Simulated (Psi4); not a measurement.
# C2H9NSi (SMILES CN(C)[SiH3]) at FNO-CCSD(T)/6-31G(d) (spherical functions, occ tolerance 3e-05, sweep point 4)

What is the energy change on altering one bond length of C2H9NSi at FNO-CCSD(T)/6-31G* (spherical functions, occ tolerance 3e-05, sweep point 4)? 

The results are computed with Psi4 1.11.

**1. The structure to begin with**

C2H9NSi: 13 atoms, total charge 0, spin state singlet. SMILES: `CN(C)[SiH3]`. The coordinates come from a PBE0-D4/def2-TZVP relaxation.

Bond lengths: C1–N2 1.442 Å, N2–C3 1.442 Å, N2–Si4 1.717 Å, C1–H5 1.101 Å, C1–H6 1.097 Å, C1–H7 1.092 Å, C3–H8 1.097 Å, C3–H9 1.101 Å, C3–H10 1.092 Å, Si4–H11 1.497 Å, Si4–H12 1.487 Å, Si4–H13 1.487 Å. Some angles: C1–N2–C3 113.7°, C1–N2–Si4 120.9°, C3–N2–Si4 120.9°, N2–C1–H5 112.8°, N2–C1–H6 110.4°, N2–C1–H7 110.5°, N2–C3–H8 110.4°, N2–C3–H9 112.8°, N2–C3–H10 110.5°, N2–Si4–H11 115.3°.

**2. A single-point energy at FNO-CCSD(T)/6-31G(d) (spherical functions, occ tolerance 3e-05, sweep point 4)**

The input, calc.inp:

```
memory 1600 mb

molecule {
  0 1
  C     -0.853400     1.051500    -0.567400
  N     -0.064300     0.101400     0.176900
  C      1.257300     0.576800     0.503700
  Si    -0.404400    -1.580400     0.101900
  H     -0.416100     1.292500    -1.548500
  H     -0.947500     1.991500    -0.009400
  H     -1.860700     0.663700    -0.735400
  H      1.197400     1.509100     1.079000
  H      1.870100     0.778300    -0.388400
  H      1.787100    -0.156700     1.115700
  H      0.068700    -2.275300    -1.137100
  H     -1.879700    -1.752300     0.167000
  H      0.265600    -2.234700     1.256700
  symmetry c1
}

set {
  basis           6-31G*
  reference       rhf
  puream          true
  scf_type        pk
  num_frozen_docc 8
  occ_tolerance   3e-05
}

result = energy("fno-ccsd(t)")
```

Started as:

```sh
$ psi4 -n 1 calc.inp calc.out
```

calc.out:

```text
[...]
  Running in c1 symmetry.
[...]
  Nuclear repulsion =  180.635291661471058
[...]
  Multiplicity = 1
[...]
  Nalpha       = 21
  Nbeta        = 21
[...]
    Number of basis functions: 78
[...]
   @RHF iter   1:  -424.23692511572841   -6.32562e-01   4.79796e-03 DIIS/ADIIS
[...]
   @RHF iter  11:  -424.33241784970608   -1.47793e-12   2.85336e-09 DIIS
[...]
    Orbital Energies [Eh]
    ---------------------
    Doubly Occupied:
       1A    -68.762365     2A    -15.537698     3A    -11.248041
       4A    -11.248021     5A     -6.122780     6A     -4.228681
       7A     -4.228550     8A     -4.227951     9A     -1.201866
      10A     -0.957203    11A     -0.859083    12A     -0.714868
      13A     -0.625958    14A     -0.612574    15A     -0.609848
      16A     -0.543060    17A     -0.518296    18A     -0.492878
      19A     -0.473515    20A     -0.471719    21A     -0.350136
[...]
  @RHF Final Energy:  -424.33241784970608
   => Energetics <=
    Nuclear Repulsion Energy =            180.6352916614710580
    One-Electron Energy =                -941.8652383576517195
    Two-Electron Energy =                 336.8975288464745290
    Total Energy =                       -424.3324178497060757
[...]
 Multipole Moments:
 ------------------------------------------------------------------------------------
     Multipole            Electronic (a.u.)      Nuclear  (a.u.)        Total (a.u.)
 ------------------------------------------------------------------------------------
 L = 1.  Multiply by 2.5417464519 to convert [e a0] to [Debye]
 Dipole X            :         -0.7586926            0.8914319            0.1327394
 Dipole Y            :         -2.1021941            2.4339578            0.3317636
 Dipole Z            :          0.5628467           -0.6775964           -0.1147498
 Magnitude           :                                                    0.3753057
[...]
      * MP2 total energy:                   -424.833854681781
[...]
      * MP2 total energy:                   -424.833854681781
[...]
      * MP3 total energy:                   -424.874617047188
[...]
      * CCSD total energy:                  -424.887440004615
[...]
      * CCSD(T) total energy                -424.902070933477
[...]
```

Wall time 18 s (1 thread of AMD EPYC 7B13 (Zen 3), shared host); peak memory 0.44 GiB.

**3. The distorted shape at the same level**

The input, c2h9nsi.in:

```
memory 1.6 GB

molecule {
  0 1
  C     -0.581314     2.396972    -0.507399
  N      0.207786     1.446872     0.236901
  C      1.529386     1.922272     0.563701
  Si    -0.404400    -1.580400     0.101900
  H     -0.144014     2.637972    -1.488499
  H     -0.675414     3.336972     0.050601
  H     -1.588614     2.009172    -0.675399
  H      1.469486     2.854572     1.139001
  H      2.142186     2.123772    -0.328399
  H      2.059186     1.188772     1.175701
  H      0.068700    -2.275300    -1.137100
  H     -1.879700    -1.752300     0.167000
  H      0.265600    -2.234700     1.256700
  symmetry c1
}

set basis 6-31G*
set puream true
set scf_type pk
set num_frozen_docc 8
set occ_tolerance 3e-05

result = energy('fno-ccsd(t)')
print_variables()
```

Started as:

```sh
$ psi4 -n 1 c2h9nsi.in c2h9nsi.out
```

c2h9nsi.out:

```text
[...]
  Running in c1 symmetry.
[...]
  Nuclear repulsion =  149.845318119559550
[...]
  Multiplicity = 1
[...]
  Nalpha       = 21
  Nbeta        = 21
[...]
    Number of basis functions: 78
[...]
   @RHF iter   1:  -423.94762454060424   -1.12909e+00   6.44723e-03 ADIIS/DIIS
[...]
   @RHF iter  14:  -424.13441780744637   -5.51381e-12   7.33518e-09 DIIS
[...]
    Orbital Energies [Eh]
    ---------------------
    Doubly Occupied:
       1A    -68.829245     2A    -15.543762     3A    -11.225709
       4A    -11.225685     5A     -6.185368     6A     -4.290563
       7A     -4.289888     8A     -4.289815     9A     -1.144969
      10A     -0.930007    11A     -0.790804    12A     -0.729439
      13A     -0.593904    14A     -0.588542    15A     -0.570413
      16A     -0.521170    17A     -0.513862    18A     -0.504407
      19A     -0.494042    20A     -0.369877    21A     -0.265373
[...]
  @RHF Final Energy:  -424.13441780744637
   => Energetics <=
    Nuclear Repulsion Energy =            149.8453181195595505
    One-Electron Energy =                -880.1657887352937450
    Two-Electron Energy =                 306.1860528082877977
    Total Energy =                       -424.1344178074463684
[...]
 Multipole Moments:
 ------------------------------------------------------------------------------------
     Multipole            Electronic (a.u.)      Nuclear  (a.u.)        Total (a.u.)
 ------------------------------------------------------------------------------------
 L = 1.  Multiply by 2.5417464519 to convert [e a0] to [Debye]
 Dipole X            :         -1.1853389            1.0706507           -0.1146882
 Dipole Y            :         -4.0026271            3.3201990           -0.6824281
 Dipole Z            :          0.5616032           -0.6380747           -0.0764716
 Magnitude           :                                                    0.6962108
[...]
      * MP2 total energy:                   -424.669770216848
[...]
      * MP2 total energy:                   -424.669770216848
[...]
      * MP3 total energy:                   -424.708165427698
[...]
      * CCSD total energy:                  -424.731955249821
[...]
      * CCSD(T) total energy                -424.766861942585
[...]
```

It took 20 s on 1 thread of AMD EPYC 7B13 (Zen 3), shared host; peak memory 0.44 GiB.

**4. Summary of results**

At FNO-CCSD(T)/6-31G* (spherical functions, occ tolerance 3e-05, sweep point 4), 8 core orbitals frozen:

| quantity | value |
| --- | --- |
| first shape: total energy | -424.90207 Eh |
| first shape: HOMO energy (Hartree–Fock orbitals) | -9.53 eV |
| first shape: LUMO energy (Hartree–Fock orbitals) | 4.29 eV |
| first shape: HOMO–LUMO gap (Hartree–Fock orbitals) | 13.81 eV |
| first shape: correlation energy (8 core orbitals frozen) | -569.7 mEh |
| first shape: (T) correction | -14.63 mEh |
| first shape: T1 diagnostic | 0.011 |
| distorted shape: total energy | -424.76686 Eh |
| distorted shape: HOMO energy (Hartree–Fock orbitals) | -7.22 eV |
| distorted shape: LUMO energy (Hartree–Fock orbitals) | -0.06 eV |
| distorted shape: HOMO–LUMO gap (Hartree–Fock orbitals) | 7.17 eV |
| distorted shape: correlation energy (8 core orbitals frozen) | -632.4 mEh |
| distorted shape: (T) correction | -34.91 mEh |
| distorted shape: T1 diagnostic | 0.054 |
| energy change with the N2–Si4 bond stretched from 1.717 to 3.092 Å | 3.679 eV |

One bond (distorted shape) is far stretched, which a spin-restricted single reference describes badly; perturbation theory on it can break down and give far too much correlation. With the N2–Si4 bond stretched from 1.717 to 3.092 Å the energy rises by 3.68 eV (355 kJ/mol). The first shape isn't relaxed at this level, so the change isn't measured from a minimum. A restricted reference can't describe the breaking bond well at this length. The triples (first shape) make up 2.6 % of the correlation energy. The T1 diagnostic (distorted shape) of 0.054 is above the customary mark for such species, so a single reference may not serve. The triples (distorted shape) make up 5.5 % of the correlation energy.
